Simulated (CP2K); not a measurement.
# CH2BF3 (SMILES [H]B([H])C(F)(F)F) at GFN1-xTB, part 2 of 2

CP2K 2026.2.

## Step 3: The distorted shape, same level

File run.inp:

```
&GLOBAL
    PROJECT run
    RUN_TYPE ENERGY_FORCE
    PRINT_LEVEL MEDIUM
&END GLOBAL

&FORCE_EVAL
    METHOD Quickstep
    &DFT
        &QS
            METHOD XTB
            EPS_DEFAULT 1.0E-10
            &XTB
                GFN_TYPE 1
                CHECK_ATOMIC_CHARGES F
            &END XTB
        &END QS
        &POISSON
            PERIODIC NONE
            POISSON_SOLVER ANALYTIC
        &END POISSON
        &SCF
            SCF_GUESS ATOMIC
            EPS_SCF 1.0E-06
            MAX_SCF 40
            &OT
                MINIMIZER DIIS
                PRECONDITIONER FULL_ALL
            &END OT
            &OUTER_SCF
                EPS_SCF 1.0E-06
                MAX_SCF 8
            &END OUTER_SCF
        &END SCF
        &PRINT
            &MOMENTS
                PERIODIC F
                REFERENCE COM
                MAX_MOMENT 1
            &END MOMENTS
            &MO_CUBES
                NLUMO 5
                NHOMO -1
                WRITE_CUBE F
            &END MO_CUBES
            &HIRSHFELD OFF
            &END HIRSHFELD
        &END PRINT
    &END DFT
    &SUBSYS
        &CELL
            ABC 13.2 13.4 11.9
            PERIODIC NONE
        &END CELL
        &COORD
            SCALED T
            B    0.53020485   0.55310817   0.52372920
            H    0.62117841   0.55050638   0.52226626
            H    0.48951167   0.62662347   0.51541424
            C    0.47347765   0.44677444   0.52487903
            F    0.52285417   0.37337653   0.58159811
            F    0.46202621   0.41660034   0.41840189
            F    0.37882159   0.45491937   0.56934895
        &END COORD
    &END SUBSYS
    &PRINT
        &FORCES ON
        &END FORCES
    &END PRINT
&END FORCE_EVAL
```

On the command line:

```
OMP_NUM_THREADS=1 cp2k.psmp run.inp > run.out
```

The program printed:

```text
CP2K| version string:                                       CP2K version 2026.2
 CP2K| Input file name                                                   run.inp

 GLOBAL| Basis set file name                                           BASIS_SET
 GLOBAL| Potential file name                                           POTENTIAL
 GLOBAL| Coordinate file name                                      __STD_INPUT__
 GLOBAL| Method name                                                        CP2K
 GLOBAL| Project name                                                        run
 GLOBAL| Run type                                                   ENERGY_FORCE
 GLOBAL| FFT library                                                       FFTW3
 GLOBAL| Diagonalization library                                       ScaLAPACK
 GLOBAL| Global print level                                               MEDIUM
 GLOBAL| Total number of message passing processes                             1
 GLOBAL| Number of threads for this process                                    1
 GLOBAL| CPU model name                          AMD EPYC 9R45 96-Core Processor

 CELL| Volume [angstrom^3]:                                          2104.872000
 CELL| Vector a [angstrom]:      13.200     0.000     0.000   |a| =    13.200000
 CELL| Vector b [angstrom]:       0.000    13.400     0.000   |b| =    13.400000
 CELL| Vector c [angstrom]:       0.000     0.000    11.900   |c| =    11.900000
 CELL| Angle (b,c), alpha [degree]:                                    90.000000
 CELL| Angle (a,c), beta  [degree]:                                    90.000000
 CELL| Angle (a,b), gamma [degree]:                                    90.000000
 CELL| Numerically orthorhombic:                                             YES
 CELL| Periodicity                                                          NONE

 GENERATE|  Preliminary Number of Bonds generated:                             0
 GENERATE|  Achieved consistency in connectivity generation.

 xTB| Parameter file                                             xTB1_parameters
 xTB| Basis expansion STO-NG                                                   6
 xTB| Basis expansion STO-NG for Hydrogen                                      4
 xTB| Repulsive pair potential accuracy                               0.1000E-09
 xTB| Repulsive enhancement factor                                      0.000000
 xTB| Halogen interaction potential                                            T
 xTB| Halogen interaction potential cutoff radius                         20.000
 xTB| Nonbonded interactions                                                   F
 xTB| vdW potential type:                                              DFTD3(BJ)
 xTB| D3 Dispersion: Parameter                                         dftd3.dat
 xTB| Huckel constants ks kp kd                        1.850     2.250     2.000
 xTB| Huckel constants ksp k2sh                                  2.080     2.850
 xTB| Mataga-Nishimoto exponent                                            2.000
 xTB| Repulsion potential exponent                                         1.500
 xTB| Coordination number scaling kcn(s) kcn(p) kc     0.006    -0.003    -0.005
 xTB| Electronegativity scaling                                           -0.007
 xTB| Halogen potential scaling kxr kx2                          1.300     0.440
 xTB| SCC mixer:                                                       AUTO
 xTB| tblite accuracy:                                                 1.000E+00
 xTB| tblite SCC mixer damping:                                            0.400
 xTB| tblite SCC mixer iterations:                                           250
 xTB| tblite SCC mixer memory:                                               250
 xTB| tblite SCC mixer solver:                                         GVD
 xTB| tblite SCC mixer omega0:                                         1.000E-02
 xTB| tblite SCC mixer min weight:                                     1.000E+00
 xTB| tblite SCC mixer max weight:                                     1.000E+05
 xTB| tblite SCC mixer weight factor:                                  1.000E-02

 vdW POTENTIAL|                                                   Pair Potential
 vdW POTENTIAL|          DFT-D3 (Version 3.1)
 vdW POTENTIAL|          Potential Form: S. Grimme et al, JCP 132: 154104 (2010)
 vdW POTENTIAL|          BJ Damping: S. Grimme et al, JCC 32: 1456 (2011)
 vdW POTENTIAL|          Cutoff Radius [Bohr]:                             15.00
 vdW POTENTIAL|          s6 Scaling Factor:                               1.0000
 vdW POTENTIAL|          a1 Damping Factor:                               0.6300
 vdW POTENTIAL|          s8 Scaling Factor:                               2.4000
 vdW POTENTIAL|          a2 Damping Factor:                               5.0000
 vdW POTENTIAL|          Cutoff for CN calculation:                   0.1000E-05

 ATOMIC KIND INFORMATION

  1. Atomic kind: B                                     Number of atoms:       1

     Orbital Basis Set                                              Boron_STO-6G

       Number of orbital shell sets:                                           2
       Number of orbital shells:                                               2
       Number of primitive Cartesian functions:                               12
       Number of Cartesian basis functions:                                    4
       Number of spherical basis functions:                                    4
       Norm type:                                                              2

[... 119 lines left out ...]
  ----------------------------------- OT ---------------------------------------
  Minimizer      : DIIS                : direct inversion
                                         in the iterative subspace
                                         using   7 DIIS vectors
                                         safer DIIS on
  Preconditioner : FULL_ALL            : diagonalization, state selective
  Precond_solver : DEFAULT
  stepsize       :    0.15000000                  energy_gap     :    0.08000000
  eps_taylor     :   0.10000E-15                  max_taylor     :             4
  ----------------------------------- OT ---------------------------------------

  Step     Update method      Time    Convergence         Total energy    Change
  ------------------------------------------------------------------------------
     1 OT DIIS     0.15E+00    0.0     0.15714490       -19.7417233870 -1.97E+01
     2 OT DIIS     0.15E+00    0.0     0.15506248       -19.4631049001  2.79E-01
     3 OT DIIS     0.15E+00    0.0     0.05500261       -19.9390453053 -4.76E-01
[... 9 lines of this table left out ...]
    13 OT DIIS     0.15E+00    0.0     0.00000077       -19.9800818646 -1.28E-10

  *** SCF run converged in    13 steps ***

  Core Hamiltonian energy:                                    -20.10588600246415
  Repulsive potential energy:                                   0.06532103415092
  Electronic energy:                                            0.05685545139522
  DFTB3 3rd order energy:                                       0.00492477057412
  Dispersion energy:                                           -0.00129711823270
  Correction for halogen bonding:                               0.00000000000000

  Total energy:                                               -19.98008186457658

  outer SCF iter =    1 RMS gradient =   0.77E-06 energy =        -19.9800818646
  outer SCF loop converged in   1 iterations or   13 steps

 MULLIKEN POPULATION ANALYSIS

  # Atom   Element   Kind        Atomic population                    Net charge
       1     B          1                 2.730867                      0.269133
       2     H          2                 1.050336                     -0.050336
       3     H          2                 1.034703                     -0.034703
       4     C          3                 3.423965                      0.576035
       5     F          4                 7.255019                     -0.255019
       6     F          4                 7.243261                     -0.243261
       7     F          4                 7.261849                     -0.261849
 # Total charge                          30.000000                     -0.000000

 TB_DIPOLE| Dipole type                                             non-periodic
 TB_DIPOLE| Ref. Point [Bohr]      11.71931920      11.19653912      11.76897417
 TB_DIPOLE| Moment [a.u.]           0.55514887       1.04025377      -0.00127221
 TB_DIPOLE| Moment [Debye]          1.41104755       2.64406110      -0.00323363
 TB_DIPOLE| Derivative [a.u.]       0.00000000       0.00000000       0.00000000

 -------------------------------------------------------------------------------
 ----                             MULTIGRID INFO                            ----
 -------------------------------------------------------------------------------
 total grid count     :          2756              cutoff [a.u.]            1.00

 PW_GRID| Information for grid number                                          2
 PW_GRID| Cutoff [a.u.]                                                      1.0
 PW_GRID| spherical cutoff:                                                   NO
 PW_GRID|   Bounds   1             -6       5                Points:          12
 PW_GRID|   Bounds   2             -6       5                Points:          12
 PW_GRID|   Bounds   3             -6       5                Points:          12
 PW_GRID| Volume element (a.u.^3)   8.220         Volume (a.u.^3)     14204.3805
 PW_GRID| Grid span                                                    FULLSPACE

 POISSON| Solver                                                        ANALYTIC
 POISSON| Periodicity                                                       NONE

  Eigenvalues of the occupied subspace spin            1
 ---------------------------------------------
      -0.90327073     -0.89165572     -0.88757098     -0.69528623
      -0.65800343     -0.64043797     -0.63986094     -0.59254889
      -0.57861827     -0.57777312     -0.56131935     -0.55935926
      -0.55745749     -0.51660572     -0.49750653
 Fermi Energy [eV] :  -13.537841

 ENERGY| Total FORCE_EVAL ( QS ) energy [hartree]            -19.980081864612416

 FORCES| Atomic forces [hartree/bohr]
 FORCES|   Atom     x               y               z               |f|
 FORCES|      1  2.76990917E-02 -2.81083115E-02 -8.20462717E-04   3.94713822E-02
 FORCES|      2 -7.98643544E-03  6.24472314E-04  1.22112838E-03   8.10334938E-03
 FORCES|      3 -1.58639527E-02  2.01294583E-02 -1.11323465E-03   2.56534477E-02
[... 4 lines of this table left out ...]
 FORCES| Sum     1.11022302E-16  1.54390389E-16  2.15105711E-16
 FORCES| Total atomic force                                       2.87111147E-16

 MEMORY| Estimated peak process memory [MiB]                                 202

 -------------------------------------------------------------------------------
 ----                             MULTIGRID INFO                            ----
 -------------------------------------------------------------------------------
 total grid count     :          6217              cutoff [a.u.]            1.00

 -------------------------------------------------------------------------------
 -                                                                             -
 -                                T I M I N G                                  -
 -                                                                             -
 -------------------------------------------------------------------------------
 SUBROUTINE                       CALLS  ASD         SELF TIME        TOTAL TIME
                                MAXIMUM       AVERAGE  MAXIMUM  AVERAGE  MAXIMUM
 CP2K                                 1  1.0    0.005    0.005    0.140    0.140
 qs_forces                            1  2.0    0.000    0.000    0.084    0.084
 qs_energies                          1  3.0    0.000    0.000    0.083    0.083
 scf_env_do_scf                       1  4.0    0.000    0.000    0.077    0.077
 scf_env_do_scf_inner_loop           13  5.0    0.001    0.001    0.072    0.072
 qs_scf_new_mos                      13  6.0    0.000    0.000    0.068    0.068
 qs_scf_loop_do_ot                   13  7.0    0.000    0.000    0.068    0.068
 ot_scf_mini                         13  8.0    0.000    0.000    0.065    0.065
 dbcsr_multiply_generic             308 11.1    0.004    0.004    0.060    0.060
 qs_init_subsys                       1  2.0    0.001    0.001    0.050    0.050
 ot_mini                             13  9.0    0.000    0.000    0.043    0.043
 qs_dispersion_pairpot_init           1  3.0    0.042    0.042    0.042    0.042
 qs_ot_get_derivative                13 10.0    0.000    0.000    0.033    0.033
 make_m2s                           616 12.1    0.002    0.002    0.030    0.030
 qs_ot_get_derivative_diag           12 11.0    0.000    0.000    0.025    0.025
 -------------------------------------------------------------------------------

 -------------------------------------------------------------------------------
```

Wall time 0.94 s (1 thread of AMD EPYC 9R45 (Zen 5), shared host); peak memory 0.2 GiB.

## Step 4: Summary of results

The summary covers parts 1 to 2.

Level: GFN1-xTB.

```
                                                  quantity         value
                                 first shape: total energy  -19.98209 Eh
    first shape: dipole moment (from atomic charges alone)        3.21 D
                                  first shape: HOMO energy     -13.59 eV
                            first shape: dispersion energy  -3.41 kJ/mol
                     first shape: largest force on an atom    0.758 eV/Å
                             distorted shape: total energy  -19.98008 Eh
distorted shape: dipole moment (from atomic charges alone)        3.00 D
                              distorted shape: HOMO energy     -13.54 eV
                        distorted shape: dispersion energy  -3.41 kJ/mol
                 distorted shape: largest force on an atom    2.030 eV/Å
                    energy change with the atoms displaced      0.055 eV
```

In words: With the atoms displaced the energy rises by 0.05 eV (1.3 kcal/mol). The first shape isn't relaxed at this level, so the change isn't measured from a minimum. The largest force (first shape) is 0.76 eV/Å: the shape isn't a stationary point for this species at this level. The dipole (first shape) comes from point charges on the atoms alone, without atomic dipoles, so it is partial. The dipole (distorted shape) comes from point charges on the atoms alone, without atomic dipoles, so it is partial.
